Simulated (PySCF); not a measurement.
# C5H8Si: a tour of settings

Aim: see how C5H8Si (`C=C=C=CC[SiH3]`) answers to the choice of functional, basis, grid and SCF options.

Computed with PySCF 2.14.0, with density-fitted response routines of our own, on a single molecule, in the gas phase or a continuum. Atoms count from 0, in the outputs and in this text.

## (1) The starting structure

14 atoms, charge 0, multiplicity 1; geometry from: GFN2-xTB.

Bonds of the start (Å): C0–C1 1.31, C1–C2 1.26, C2–C3 1.31, C3–C4 1.49, C4–Si5 1.91, C0–H6 1.08, C0–H7 1.08, C3–H8 1.08, C4–H9 1.09, C4–H10 1.09, Si5–H11 1.46, Si5–H12 1.46, Si5–H13 1.46.

## (2) Ultraviolet spectrum: LDA/6-31G*

The job: settings as JSON, then the geometry in Å.

```
{"job": {"kind": "uv", "xc": "LDA", "basis": "6-31G*", "nstates": 1, "ntriplets": 2, "tda": true, "grid": 0, "scf": {"max_cycle": 58}}, "charge": 0, "multiplicity": 1}
C      3.462135     0.555562     0.256597
C      2.260949     0.035780     0.241251
C      1.115787    -0.482084     0.204375
C     -0.089179    -1.004845     0.207650
C     -1.220127    -0.490276     1.023977
Si    -2.418447     0.531507    -0.065306
H      4.251980     0.169412    -0.367840
H      3.706814     1.389280     0.895346
H     -0.309076    -1.841481    -0.445389
H     -0.844651     0.133350     1.836000
H     -1.765060    -1.326658     1.465690
H     -2.914174    -0.318838    -1.150129
H     -1.698845     1.679703    -0.614656
H     -3.538784     0.969117     0.770294
```

Level: TDA LDA/6-31G*, vertical, gas phase, core orbitals frozen in the response.

Launch:

```console
OMP_NUM_THREADS=1 python probes_run.py task.json out
```

The driver reads the jobs from task.json and runs them one after another.

The log of the run:

```text
final grid: 12016 points
cycle   1  E = -481.6752600178  dE =  5.044e-01  |g| = 5.336e-01  |ddm| = 5.224e+00
cycle   2  E = -481.5981543803  dE =  7.711e-02  |g| = 7.282e-01  |ddm| = 1.794e+00
cycle   3  E = -481.7561038417  dE = -1.579e-01  |g| = 1.194e-01  |ddm| = 1.307e+00
cycle   4  E = -481.7588721461  dE = -2.768e-03  |g| = 7.165e-02  |ddm| = 1.984e-01
cycle   5  E = -481.7600402444  dE = -1.168e-03  |g| = 3.658e-02  |ddm| = 1.118e-01
cycle   6  E = -481.7604338244  dE = -3.936e-04  |g| = 1.168e-02  |ddm| = 4.922e-02
cycle   7  E = -481.7604732145  dE = -3.939e-05  |g| = 3.240e-03  |ddm| = 1.541e-02
cycle   8  E = -481.7604764077  dE = -3.193e-06  |g| = 5.381e-04  |ddm| = 5.981e-03
cycle   9  E = -481.7604764915  dE = -8.384e-08  |g| = 2.147e-04  |ddm| = 8.668e-04
cycle  10  E = -481.7604765015  dE = -9.999e-09  |g| = 8.946e-05  |ddm| = 3.120e-04
cycle  11  E = -481.7604765038  dE = -2.278e-09  |g| = 1.296e-05  |ddm| = 1.466e-04
cycle  12  E = -481.7604765039  dE = -5.502e-11  |g| = 2.490e-06  |ddm| = 2.652e-05
converged SCF energy = -481.7604765039

Static polarisability (au): isotropic 87.672, principal 48.582 57.614 156.821

Singlet excitations
state   eV       nm        f      main configurations
  1   4.1243    300.6   0.00308   H-1->L 0.99

Triplet excitations (Tamm-Dancoff, eV): 2.9001 3.8515
```

Wall time 5.6 s (1 thread of Arm Neoverse V2, shared host); peak memory 0.3 GiB.

It converged, yet the result is unsound: grid level 0 is too coarse.

## (3) NMR shieldings: HCTH407/pcSseg-1

Settings changed since step 2:

```diff
@@ -1,2 +1,2 @@
-{"job": {"kind": "uv", "xc": "LDA", "basis": "6-31G*", "nstates": 1, "ntriplets": 2, "tda": true, "grid": 0, "scf": {"max_cycle": 58}}, "charge": 0, "multiplicity": 1}
+{"job": {"kind": "nmr", "xc": "HCTH407", "basis": "pcSseg-1", "pop": true, "scf": {"damp": 0.1}}, "charge": 0, "multiplicity": 1}
 C      3.462135     0.555562     0.256597
```

With the program's defaults for keys left out, this is: GIAO HCTH407/pcSseg-1 NMR shielding, non-relativistic, gas phase.

The log of the run:

```text
damping 0.10 in the first 6 cycles
final grid: 110944 points
cycle   1  E = -484.6576984532  dE =  4.779e-01  |g| = 4.828e-01  |ddm| = 3.813e+00
cycle   2  E = -484.6422182803  dE =  1.548e-02  |g| = 5.371e-01  |ddm| = 1.293e+00
cycle   3  E = -484.5784647864  dE =  6.375e-02  |g| = 7.161e-01  |ddm| = 1.507e+00
cycle   4  E = -484.3360136296  dE =  2.425e-01  |g| = 1.122e+00  |ddm| = 2.180e+00
cycle   5  E = -483.2359923421  dE =  1.100e+00  |g| = 2.185e+00  |ddm| = 3.125e+00
cycle   6  E = -463.5378182810  dE =  1.970e+01  |g| = 5.925e+00  |ddm| = 2.640e+01
cycle   7  E = -363.0208244569  dE =  1.005e+02  |g| = 1.676e+01  |ddm| = 3.739e+01
cycle   8  E = -400.5015002917  dE = -3.748e+01  |g| = 1.183e+01  |ddm| = 1.718e+01
cycle   9  E = -438.8132470656  dE = -3.831e+01  |g| = 8.885e+00  |ddm| = 4.275e+01
cycle  10  E = -475.7229616923  dE = -3.691e+01  |g| = 4.420e+00  |ddm| = 5.886e+01
cycle  11  E = -478.3225851260  dE = -2.600e+00  |g| = 3.405e+00  |ddm| = 1.338e+01
cycle  12  E = -483.1627039210  dE = -4.840e+00  |g| = 2.049e+00  |ddm| = 1.356e+01
cycle  13  E = -484.4899457244  dE = -1.327e+00  |g| = 8.840e-01  |ddm| = 2.750e+00
cycle  14  E = -484.6111812375  dE = -1.212e-01  |g| = 6.725e-01  |ddm| = 1.947e+00
cycle  15  E = -484.7164467096  dE = -1.053e-01  |g| = 1.882e-01  |ddm| = 7.104e-01
cycle  16  E = -484.7293559009  dE = -1.291e-02  |g| = 4.973e-02  |ddm| = 2.524e-01
cycle  17  E = -484.7295302994  dE = -1.744e-04  |g| = 4.319e-02  |ddm| = 7.428e-02
cycle  18  E = -484.7299847684  dE = -4.545e-04  |g| = 1.014e-02  |ddm| = 4.275e-02
cycle  19  E = -484.7300240102  dE = -3.924e-05  |g| = 2.979e-03  |ddm| = 1.569e-02
cycle  20  E = -484.7300263076  dE = -2.297e-06  |g| = 8.890e-04  |ddm| = 3.906e-03
cycle  21  E = -484.7300264858  dE = -1.782e-07  |g| = 3.263e-04  |ddm| = 1.089e-03
cycle  22  E = -484.7300265247  dE = -3.888e-08  |g| = 4.017e-05  |ddm| = 4.668e-04
cycle  23  E = -484.7300265251  dE = -4.504e-10  |g| = 9.568e-06  |ddm| = 5.625e-05
converged SCF energy = -484.7300265251

GIAO shielding tensors (ppm)
atom      isotropic    diamagn.    paramagn.     s11        s22        s33       span
  0 C       92.710     267.255    -174.546     30.025     80.915    167.189    137.164
  1 C        8.811     255.867    -247.055    -22.990     23.202     26.222     49.211
  2 C       16.433     253.059    -236.625     -6.051     17.005     38.345     44.396
  3 C       68.732     265.215    -196.483      0.988     50.436    154.771    153.783
  4 C      159.222     251.867     -92.645    139.058    156.738    181.872     42.814
  5 Si     419.526     880.727    -461.201    383.184    412.483    462.911     79.728
  6 H       26.355      29.601      -3.246     24.595     25.509     28.961      4.366
  7 H       26.414      32.092      -5.678     24.652     25.645     28.945      4.293
  8 H       25.631      32.897      -7.266     23.166     25.428     28.298      5.132
  9 H       29.524      31.983      -2.459     25.960     28.743     33.869      7.909
 10 H       29.539      29.635      -0.096     25.732     27.968     34.916      9.184
 11 H       27.861      29.456      -1.595     25.013     26.222     32.349      7.336
 12 H       27.995      29.904      -1.909     24.791     26.807     32.388      7.597
 13 H       27.613      28.620      -1.007     24.658     25.267     32.914      8.256
```

It took 27 s on 1 thread of Arm Neoverse V2, shared host; peak memory 0.61 GiB.

Shifts follow as δ = σ(reference) − σ, with reference shieldings (ppm) from runs at the same level and on the same kind of geometry: 1H TMS 31.67, 13C TMS 183.6, 29Si TMS 343.4. The references are single molecules in the gas phase. Atoms listed in one row are averaged.

| atoms | environment | σ (ppm) | δ (ppm) |
| --- | --- | --- | --- |
| C1 | inner carbon of a cumulene | 8.8 | 174.8 |
| C2 | inner carbon of a cumulene | 16.4 | 167.2 |
| C3 | terminal carbon of a cumulated C=C=C unit | 68.7 | 114.9 |
| C0 | terminal carbon of a cumulated C=C=C unit | 92.7 | 90.9 |
| C4 | allylic sp3 CH2 bonded to Si | 159.2 | 24.4 |
| H8 | hydrogen on a terminal carbon of a cumulated C=C=C unit | 25.63 | 6.04 |
| H6, H7 | hydrogen on a terminal carbon of a cumulated C=C=C unit | 26.38 | 5.29 |
| H11, H12, H13 | hydrogen on a silicon bonded to C | 27.82 | 3.85 |
| H9, H10 | hydrogen on an allylic sp3 CH2 bonded to Si | 29.53 | 2.14 |
| Si5 | silicon bonded to C, 3 H | 419.5 | -76.1 |

Charges from the same density, by scheme (e):

| atoms | Mulliken | IAO | Hirshfeld | ESP fit |
| --- | --- | --- | --- | --- |
| C0 | -0.13 | -0.34 | -0.09 | -0.55 |
| C1 | -0.17 | -0.01 | -0.03 | 0.21 |
| C2 | 0.11 | -0.06 | -0.05 | -0.24 |
| C3 | -0.26 | -0.14 | -0.03 | -0.07 |
| C4 | -0.36 | -0.52 | -0.13 | -0.20 |
| Si5 | 0.49 | 0.61 | 0.32 | 0.41 |

Mayer bond orders: C0–C1 2.05, C1–C2 1.73, C2–C3 1.74, C3–C4 1.08, C4–Si5 0.89.

## (4) Shielding tensors: revPBE/pcSseg-1 in water

Settings changed since step 3:

```diff
@@ -1,2 +1,2 @@
-{"job": {"kind": "nmr", "xc": "HCTH407", "basis": "pcSseg-1", "pop": true, "scf": {"damp": 0.1}}, "charge": 0, "multiplicity": 1}
+{"job": {"kind": "nmr", "xc": "revPBE", "basis": "pcSseg-1", "solvent": "water", "pop": false}, "charge": 0, "multiplicity": 1}
 C      3.462135     0.555562     0.256597
```

With the program's defaults for keys left out, this is: GIAO revPBE/pcSseg-1 NMR shielding, non-relativistic, IEF-PCM water.

The log of the run:

```text
coarse grid: 12016 points
cycle   1  E = -484.4876661940  dE =  4.847e-01  |g| = 4.792e-01  |ddm| = 3.813e+00
cycle   2  E = -484.4475080643  dE =  4.016e-02  |g| = 6.088e-01  |ddm| = 1.289e+00
cycle   3  E = -484.5522609598  dE = -1.048e-01  |g| = 8.918e-02  |ddm| = 7.975e-01
cycle   4  E = -484.5537873186  dE = -1.526e-03  |g| = 4.921e-02  |ddm| = 1.087e-01
cycle   5  E = -484.5543818116  dE = -5.945e-04  |g| = 1.950e-02  |ddm| = 5.934e-02
cycle   6  E = -484.5544909744  dE = -1.092e-04  |g| = 4.636e-03  |ddm| = 2.064e-02
cycle   7  E = -484.5544955053  dE = -4.531e-06  |g| = 2.423e-03  |ddm| = 5.533e-03
final grid: 110944 points
cycle   8  E = -484.5980553516  dE = -2.492e-05  |g| = 1.105e-02  |ddm| = 1.216e-01
cycle   9  E = -484.5979938315  dE =  6.152e-05  |g| = 1.904e-02  |ddm| = 2.613e-02
cycle  10  E = -484.5980833451  dE = -8.951e-05  |g| = 3.185e-03  |ddm| = 1.707e-02
cycle  11  E = -484.5980861699  dE = -2.825e-06  |g| = 4.914e-04  |ddm| = 3.768e-03
cycle  12  E = -484.5980862132  dE = -4.331e-08  |g| = 2.325e-04  |ddm| = 5.750e-04
cycle  13  E = -484.5980862263  dE = -1.306e-08  |g| = 1.040e-04  |ddm| = 2.792e-04
cycle  14  E = -484.5980862295  dE = -3.158e-09  |g| = 1.910e-05  |ddm| = 1.057e-04
cycle  15  E = -484.5980862295  dE = -8.299e-11  |g| = 4.484e-06  |ddm| = 2.046e-05
converged SCF energy = -484.5980862295

GIAO shielding tensors (ppm)
atom      isotropic    diamagn.    paramagn.     s11        s22        s33       span
  0 C       90.292     266.767    -176.474     27.557     75.910    167.410    139.853
  1 C        8.245     256.629    -248.384    -26.114     20.733     30.115     56.229
  2 C       17.433     252.813    -235.380     -6.660     12.562     46.397     53.056
  3 C       60.772     265.056    -204.284    -10.391     37.072    155.636    166.027
  4 C      157.828     252.565     -94.736    135.634    157.316    180.535     44.900
  5 Si     409.799     880.054    -470.255    372.794    403.313    453.289     80.495
  6 H       26.246      29.391      -3.145     24.472     25.317     28.950      4.479
  7 H       26.293      31.695      -5.402     24.510     25.460     28.910      4.400
  8 H       25.325      32.502      -7.177     22.998     24.974     28.004      5.005
  9 H       29.438      31.764      -2.326     25.780     28.735     33.799      8.019
 10 H       29.313      29.450      -0.137     25.470     27.655     34.814      9.344
 11 H       27.818      29.348      -1.530     24.927     26.160     32.366      7.439
 12 H       28.056      29.830      -1.774     24.809     26.899     32.459      7.650
 13 H       27.605      28.581      -0.976     24.640     25.232     32.943      8.303
```

Wall time 9.5 s (1 thread of Arm Neoverse V2, shared host); peak memory 0.72 GiB.

Key values: δ C1 175.4, C2 166.2, C3 122.8, C0 93.3, H8 6.42, H6 5.47 ppm (means over like atoms).

[end of part 1 of 2]
